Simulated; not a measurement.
# TiH₃O₃F: an energy map over angle H6–O1–Ti2 and dihedral H6–O1–Ti2–O3

Aim: map the energy of FH₃O₃Ti, SMILES [OH][Ti]([OH])([OH])[F] over two coordinates, and find its wells, ridges and stiffness.

The runs use an electronic-structure code; RKS B3LYP-D4/def2-SVP.

**1. The system as given**

SMILES `[OH][Ti]([OH])([OH])[F]`, 8 atoms, charge 0, spin multiplicity 1.

Atoms are counted from 1 here; the program's logs count them from 0.

Bond lengths: O1–Ti2 1.796 Å, O1–H6 0.973 Å, Ti2–O3 1.801 Å, Ti2–O4 1.797 Å, Ti2–F5 1.770 Å, O3–H7 0.973 Å, O4–H8 0.973 Å. Angles: Ti2–O1–H6 128.2°, O1–Ti2–O3 108.1°, O1–Ti2–O4 111.0°, O1–Ti2–F5 110.2°, O3–Ti2–O4 109.5°, O3–Ti2–F5 110.4°, O4–Ti2–F5 107.5°, Ti2–O3–H7 126.2°, Ti2–O4–H8 130.0°.

Geometry (Å):

```xyz
8
charge 0, multiplicity 1
O    -1.06568    1.09035    0.75377
Ti    0.15407    0.17692   -0.19678
O     1.63927    0.01150    0.80815
O    -0.45940   -1.45495   -0.63281
F     0.51938    1.02913   -1.70435
H    -1.69761    1.75982    0.43746
H     2.25470   -0.74272    0.80515
H    -1.25253   -1.92705   -0.32629
```

This geometry comes from a loose relaxation at PBE in a small basis, which is not shown.

**2. Relaxing the molecule**

input.yaml

```yaml
crystal:
  periodic: [false, false, false]
  atoms:
    - { symbol: O, position_ang: [-1.065683, 1.090355, 0.753767] }
    - { symbol: Ti, position_ang: [0.154069, 0.176916, -0.196775] }
    - { symbol: O, position_ang: [1.639266, 0.0115, 0.808152] }
    - { symbol: O, position_ang: [-0.459397, -1.454949, -0.632814] }
    - { symbol: F, position_ang: [0.519376, 1.029126, -1.704349] }
    - { symbol: H, position_ang: [-1.697608, 1.759818, 0.437463] }
    - { symbol: H, position_ang: [2.254704, -0.742719, 0.805147] }
    - { symbol: H, position_ang: [-1.252526, -1.927047, -0.326291] }
basis:
  gaussian: { orbitals: def2-SVP }
hamiltonian:
  xc: { name: B3LYP }
  dispersion: d4
output:
  forces: true
relax:
  f_tol: 0.003
  max_steps: 120
```

The run is started by

```console
$ dft run input.yaml --threads 1 --pin off --max-ram 2560MiB --backend cpu --events-out ev --progress --plain --runs-dir out
```

Standard output, shortened:

```text
Warning: RAYON_NUM_THREADS=1 ignored (pool sized by the plan → 1); use --threads N
[...]
Functional definition: B3LYP
[...]
1122 factors; integrals over basis functions are off by at most 2.3e-4 eV
[...]
mean field -32018.99806708 eV, -1176.6764757088 hartree, gradient 2.2e-5 eV, S^2 0.000000; 0 other end points of the search recorded, 0 dependent functions left out
[...]
reference -32018.99842329 eV, -1176.6764887994 hartree; 29, 29 occupied and 73, 73 virtual orbitals, 1122 factors
relax step   1: F+E_penalty+E_count = -32019.23722364 eV  Δ(F+E_penalty+E_count) = +0.000e0 eV  max|allowed force component| = 3.391e-1 eV/Å  Δτ_max = 0.0000 Å  (30 SCF iters, accepted)
[...]
relax step   3: F+E_penalty+E_count = -32019.24880587 eV  Δ(F+E_penalty+E_count) = -1.893e-3 eV  max|allowed force component| = 4.907e-2 eV/Å  Δτ_max = 0.0062 Å  (34 SCF iters, accepted)
[...]
relax step   5: F+E_penalty+E_count = -32019.25199096 eV  Δ(F+E_penalty+E_count) = -2.034e-3 eV  max|allowed force component| = 1.856e-2 eV/Å  Δτ_max = 0.0459 Å  (33 SCF iters, accepted)
[...]
relax step   7: F+E_penalty+E_count = -32019.25217657 eV  Δ(F+E_penalty+E_count) = -6.606e-5 eV  max|allowed force component| = 2.298e-2 eV/Å  Δτ_max = 0.0131 Å  (34 SCF iters, accepted)
[...]
relax step   9: F+E_penalty+E_count = -32019.25224155 eV  Δ(F+E_penalty+E_count) = -3.566e-5 eV  max|allowed force component| = 7.504e-3 eV/Å  Δτ_max = 0.0066 Å  (35 SCF iters, accepted)
[...]
relax step  10: F+E_penalty+E_count = -32019.25225711 eV  Δ(F+E_penalty+E_count) = -1.556e-5 eV  max|allowed force component| = 3.549e-3 eV/Å  Δτ_max = 0.0060 Å  (26 SCF iters, accepted)
[...]
relax step  11: F+E_penalty+E_count = -32019.25226132 eV  Δ(F+E_penalty+E_count) = -4.213e-6 eV  max|allowed force component| = 2.828e-3 eV/Å  Δτ_max = 0.0023 Å  (27 SCF iters, accepted)
1122 factors; integrals over basis functions are off by at most 2.1e-4 eV
[...]
mean field -32019.01116165 eV, -1176.6769569255 hartree, gradient 1.2e-5 eV, S^2 0.000000; 1 other end points of the search recorded, 0 dependent functions left out
[...]
reference -32019.01151714 eV, -1176.6769699894 hartree; 29, 29 occupied and 73, 73 virtual orbitals, 1122 factors
Total energy: -32019.25261681 eV, -1176.6858302389 hartree
Atom 0 at    -1.066769     1.087705     0.721764 Å, force     0.002746    -0.001849    -0.002001 eV/Å
Atom 1 at     0.146395     0.163792    -0.202029 Å, force    -0.000536     0.002828     0.002324 eV/Å
Atom 2 at     1.629087     0.015716     0.788530 Å, force    -0.000341     0.000451    -0.000934 eV/Å
Atom 3 at    -0.462540    -1.461407    -0.613374 Å, force     0.000309    -0.000324    -0.002208 eV/Å
Atom 4 at     0.505351     1.005180    -1.708464 Å, force    -0.000033    -0.001740     0.001314 eV/Å
Atom 5 at    -1.668506     1.806681     0.495275 Å, force    -0.001956     0.001603     0.000613 eV/Å
Atom 6 at     2.260911    -0.711819     0.840962 Å, force     0.000441    -0.000323     0.000235 eV/Å
Atom 7 at    -1.251728    -1.962849    -0.378363 Å, force    -0.000630    -0.000646     0.000657 eV/Å
Dipole moment:    -0.333493    -0.260861     0.169787 e Å
```

Run time: 77 s. Hardware: 1 thread of Arm Neoverse V1, shared host; peak memory 0.24 GiB.

Relaxation path:

```
step  energy from step 1 (eV)  largest force component (eV/Å)
   1                   0.0000                          0.3391
   2                  -0.0097                          0.1435
   3                  -0.0116                          0.0491
   4                  -0.0127                          0.1347
   5                  -0.0148                          0.0186
   6                  -0.0149                          0.0283
   7                  -0.0150                          0.0230
   8                  -0.0150                          0.0173
   9                  -0.0150                          0.0075
  10                  -0.0150                          0.0035
  11                  -0.0150                          0.0028
```

Bond lengths before and after, largest changes first:

```
  bond  before (Å)  after (Å)  change (Å)
Ti2–O4       1.797      1.784      -0.013
O1–Ti2       1.796      1.783      -0.013
Ti2–O3       1.801      1.789      -0.012
 O1–H6       0.973      0.965      -0.009
 O4–H8       0.973      0.964      -0.008
 O3–H7       0.973      0.965      -0.008
Ti2–F5       1.770      1.762      -0.007
```

**3. Setting up the map**

First coordinate, angle H6–O1–Ti2: 9 values from 108.6 to 158.6 °. Second coordinate, dihedral H6–O1–Ti2–O3: 9 values from −180 to 140 °, periodic.

Nothing else is relaxed (all other coordinates rigid). Energies count from the relaxed molecule at the same level. Points are written as (first, second).

Below, 3 of the grid's runs; all are launched alike.

**4. Grid point (133.6°, 20°)**

input.yaml

```yaml
crystal:
  periodic: [false, false, false]
  atoms:
    - { symbol: O, position_ang: [-1.066769, 1.087705, 0.721764] }
    - { symbol: Ti, position_ang: [0.146395, 0.163792, -0.202029] }
    - { symbol: O, position_ang: [0.601585, 1.107319, -1.652571] }
    - { symbol: O, position_ang: [1.598035, -0.153478, 0.784561] }
    - { symbol: F, position_ang: [-0.53484, -1.390129, -0.678869] }
    - { symbol: H, position_ang: [-1.668739, 1.806685, 0.495906] }
    - { symbol: H, position_ang: [1.45416, 1.169758, -2.100315] }
    - { symbol: H, position_ang: [1.892987, 0.131074, 1.657214] }
basis:
  gaussian: { orbitals: def2-SVP }
hamiltonian:
  xc: { name: B3LYP }
  dispersion: d4
output:
  forces: true
```

The run is started by

```console
$ dft run input.yaml --threads 1 --pin off --max-ram 2560MiB --backend cpu --events-out ev --progress --plain --runs-dir out
```

Standard output, shortened:

```text
Warning: RAYON_NUM_THREADS=1 ignored (pool sized by the plan → 1); use --threads N
[...]
[... 1 set-up line as earlier in the session ...]
[...]
1019 factors; integrals over basis functions are off by at most 8.5e-4 eV
[...]
mean field -32019.03027287 eV, -1176.6776592496 hartree, gradient 3.6e-5 eV, S^2 0.000000; 0 other end points of the search recorded, 0 dependent functions left out
[...]
reference -32019.03062860 eV, -1176.6776723226 hartree; 29, 29 occupied and 73, 73 virtual orbitals, 1019 factors
Total energy: -32019.27224271 eV, -1176.6865514773 hartree
Atom 0 at    -1.066769     1.087705     0.721764 Å, force     0.022469    -0.040734    -0.014182 eV/Å
Atom 1 at     0.146395     0.163792    -0.202029 Å, force     0.020247     0.156145     0.116355 eV/Å
Atom 2 at     0.601585     1.107319    -1.652571 Å, force    -0.000992    -0.139008     0.004614 eV/Å
Atom 3 at     1.598035    -0.153478     0.784561 Å, force    -0.008130     0.023260    -0.038862 eV/Å
Atom 4 at    -0.534840    -1.390129    -0.678869 Å, force    -0.024580    -0.054185    -0.081303 eV/Å
Atom 5 at    -1.668739     1.806685     0.495906 Å, force     0.020683     0.012882     0.008139 eV/Å
Atom 6 at     1.454160     1.169758    -2.100315 Å, force    -0.009223     0.046021    -0.016215 eV/Å
Atom 7 at     1.892987     0.131074     1.657214 Å, force    -0.020474    -0.004381     0.021455 eV/Å
Dipole moment:     0.259726     0.555327     0.135414 e Å
```

Run time: 5.8 s. Hardware: 1 thread of Arm Neoverse V1, shared host; peak memory 0.21 GiB.

Energy on the map's scale: −1.9 kJ/mol.

**5. Grid point (114.8°, −100°)**

input.yaml

```yaml
crystal:
  periodic: [false, false, false]
  atoms:
    - { symbol: O, position_ang: [-1.066769, 1.087705, 0.721764] }
    - { symbol: Ti, position_ang: [0.146395, 0.163792, -0.202029] }
    - { symbol: O, position_ang: [-0.571355, -1.403397, -0.681887] }
    - { symbol: O, position_ang: [0.659917, 1.05695, -1.657997] }
    - { symbol: F, position_ang: [1.571234, -0.103583, 0.800203] }
    - { symbol: H, position_ang: [-1.529298, 1.766547, 0.216243] }
    - { symbol: H, position_ang: [-0.430726, -1.922008, -1.483462] }
    - { symbol: H, position_ang: [0.369229, 1.871339, -2.084335] }
basis:
  gaussian: { orbitals: def2-SVP }
hamiltonian:
  xc: { name: B3LYP }
  dispersion: d4
output:
  forces: true
```

The run is started by

```console
$ dft run input.yaml --threads 1 --pin off --max-ram 2560MiB --backend cpu --events-out ev --progress --plain --runs-dir out
```

Standard output, shortened:

```text
Warning: RAYON_NUM_THREADS=1 ignored (pool sized by the plan → 1); use --threads N
[...]
[... 1 set-up line as earlier in the session ...]
[...]
1019 factors; integrals over basis functions are off by at most 8.8e-4 eV
[...]
mean field -32018.85907684 eV, -1176.6713679115 hartree, gradient 1.3e-5 eV, S^2 0.000000; 0 other end points of the search recorded, 0 dependent functions left out
[...]
reference -32018.85943181 eV, -1176.6713809566 hartree; 29, 29 occupied and 73, 73 virtual orbitals, 1019 factors
Total energy: -32019.10170878 eV, -1176.6802844711 hartree
Atom 0 at    -1.066769     1.087705     0.721764 Å, force    -0.066628     0.220555    -0.064956 eV/Å
Atom 1 at     0.146395     0.163792    -0.202029 Å, force     0.599766    -0.474059    -0.033904 eV/Å
Atom 2 at    -0.571355    -1.403397    -0.681887 Å, force    -0.041307    -0.015119    -0.064833 eV/Å
Atom 3 at     0.659917     1.056950    -1.657997 Å, force    -0.208405     0.140241     0.052743 eV/Å
Atom 4 at     1.571234    -0.103583     0.800203 Å, force    -0.057027    -0.034255     0.015762 eV/Å
Atom 5 at    -1.529298     1.766547     0.216243 Å, force    -0.342563     0.214122     0.171275 eV/Å
Atom 6 at    -0.430726    -1.922008    -1.483462 Å, force     0.016432    -0.028810     0.023049 eV/Å
Atom 7 at     0.369229     1.871339    -2.084335 Å, force     0.099731    -0.022675    -0.099135 eV/Å
Dipole moment:    -0.356419     0.387071    -0.705477 e Å
```

Run time: 5.9 s. Hardware: 1 thread of Arm Neoverse V1, shared host; peak memory 0.21 GiB.

That is 14.6 kJ/mol from the zero.

**6. Grid point (152.3°, −100°)**

input.yaml: that of step 5 with these lines changed.

```diff
@@ -8,3 +8,3 @@
     - { symbol: F, position_ang: [1.571234, -0.103583, 0.800203] }
-    - { symbol: H, position_ang: [-1.529298, 1.766547, 0.216243] }
+    - { symbol: H, position_ang: [-1.743735, 1.770501, 0.798045] }
     - { symbol: H, position_ang: [-0.430726, -1.922008, -1.483462] }
```

The run is started by

```console
$ dft run input.yaml --threads 1 --pin off --max-ram 2560MiB --backend cpu --events-out ev --progress --plain --runs-dir out
```

Standard output, shortened:

```text
Warning: RAYON_NUM_THREADS=1 ignored (pool sized by the plan → 1); use --threads N
[...]
[... 1 set-up line as earlier in the session ...]
[...]
1019 factors; integrals over basis functions are off by at most 8.8e-4 eV
[...]
mean field -32018.95060991 eV, -1176.6747316901 hartree, gradient 8.3e-5 eV, S^2 0.000000; 0 other end points of the search recorded, 0 dependent functions left out
[...]
reference -32018.95096537 eV, -1176.6747447527 hartree; 29, 29 occupied and 73, 73 virtual orbitals, 1019 factors
Total energy: -32019.19213273 eV, -1176.6836074897 hartree
Atom 0 at    -1.066769     1.087705     0.721764 Å, force     0.201032     0.001035    -0.220677 eV/Å
Atom 1 at     0.146395     0.163792    -0.202029 Å, force    -0.315072     0.269696     0.236649 eV/Å
Atom 2 at    -0.571355    -1.403397    -0.681887 Å, force     0.030636    -0.032870    -0.060608 eV/Å
Atom 3 at     0.659917     1.056950    -1.657997 Å, force    -0.095091     0.001488     0.082520 eV/Å
Atom 4 at     1.571234    -0.103583     0.800203 Å, force     0.027472    -0.039726    -0.001140 eV/Å
Atom 5 at    -1.743735     1.770501     0.798045 Å, force     0.099841    -0.165674    -0.003000 eV/Å
Atom 6 at    -0.430726    -1.922008    -1.483462 Å, force     0.002924    -0.012609     0.009828 eV/Å
Atom 7 at     0.369229     1.871339    -2.084335 Å, force     0.048257    -0.021339    -0.043572 eV/Å
Dipole moment:    -0.448570     0.411075    -0.521121 e Å
```

Wall time 5.7 s (1 thread of Arm Neoverse V1, shared host); peak memory 0.21 GiB.

That is 5.8 kJ/mol from the zero.

**7. All points together**

81 points were computed. Energies in kJ/mol, from the relaxed molecule at the same level:

| dihedral H6–O1–Ti2–O3 (°) ↓, angle H6–O1–Ti2 (°) → | 108.6 | 114.8 | 121.1 | 127.3 | 133.6 | 139.8 | 146.1 | 152.3 | 158.6 |
| --- | --- | --- | --- | --- | --- | --- | --- | --- | --- |
| 140 | 7.6 | 3.8 | 1.5 | 0.3 | 0.0 | 0.3 | 1.0 | 1.9 | 2.8 |
| 100 | 9.4 | 5.4 | 2.7 | 1.1 | 0.4 | 0.4 | 0.8 | 1.4 | 2.2 |
| 60 | 9.1 | 4.9 | 2.2 | 0.6 | −0.2 | −0.3 | 0.1 | 0.8 | 1.7 |
| 20 | 6.0 | 2.2 | −0.3 | −1.5 | −1.9 | −1.6 | −0.8 | 0.2 | 1.4 |
| −20 | 5.9 | 2.2 | 0.0 | −1.1 | −1.4 | −1.0 | −0.1 | 0.9 | 2.0 |
| −60 | 12.2 | 8.2 | 5.5 | 3.9 | 3.1 | 2.9 | 3.1 | 3.5 | 4.0 |
| −100 | 19.0 | 14.6 | 11.3 | 9.1 | 7.6 | 6.7 | 6.1 | 5.8 | 5.6 |
| −140 | 17.1 | 12.9 | 9.9 | 7.9 | 6.7 | 6.0 | 5.7 | 5.6 | 5.5 |
| −180 | 10.2 | 6.3 | 3.9 | 2.6 | 2.2 | 2.3 | 2.8 | 3.4 | 4.0 |

On the same grid, largest force on an atom (eV/Å):

```
dihedral H6–O1–Ti2–O3 (°) ↓, angle H6–O1–Ti2 (°) →  108.6  114.8  121.1  127.3  133.6  139.8  146.1  152.3  158.6
                                               140   0.90   0.67   0.44   0.22   0.02   0.20   0.38   0.55   0.69
                                               100   0.93   0.69   0.46   0.26   0.16   0.28   0.45   0.60   0.74
                                                60   1.02   0.77   0.53   0.34   0.26   0.34   0.50   0.65   0.77
                                                20   0.83   0.59   0.37   0.20   0.20   0.35   0.51   0.66   0.78
                                               −20   0.82   0.59   0.36   0.15   0.12   0.29   0.47   0.62   0.75
                                               −60   1.03   0.79   0.55   0.34   0.20   0.22   0.38   0.54   0.69
                                              −100   0.98   0.77   0.55   0.34   0.21   0.21   0.30   0.48   0.64
                                              −140   0.97   0.76   0.55   0.34   0.20   0.19   0.28   0.46   0.62
                                              −180   1.05   0.81   0.57   0.34   0.14   0.15   0.32   0.49   0.65
```

Energy (kJ/mol) at eleven even steps along the easiest path on the interpolated surface, from its minimum near (133.6°, 20°): −2.1, −2.1, −1.7, −1.1, −0.7, −0.1, 0.2, 0.3, 0.3, 0.1, 0.0.

**8. What came out**

```
                       quantity                                                                        value
                   lowest point                                                   (133.6°, 20°), −1.9 kJ/mol
         highest computed point                                (108.6°, −100°), 20.9 kJ/mol above the lowest
largest force on an atom (eV/Å)  0.02 at (133.6°, 140°) to 1.05 at (108.6°, −180°); 0.20 at the lowest point
        time for the whole task                                              13 min on 1 thread, shared host
```

**Reading.** The lowest computed point is at (133.6°, 20°), −1.9 kJ/mol from the relaxed molecule at the same level. There is a further well near (133.6°, 140°) (1.9 kJ/mol above the lowest at that grid point). The highest computed point, (108.6°, −100°), lies 20.9 kJ/mol above the lowest. On the interpolated surface the easiest way out of the lowest well to the well at (133.6°, 140°) passes a barrier of about 2.5 kJ/mol. Round the minimum the valley is somewhat tilted: raising angle H6–O1–Ti2 shifts the best value of dihedral H6–O1–Ti2–O3 upwards (coupling k₁₂/√(k₁₁k₂₂) about −0.1).
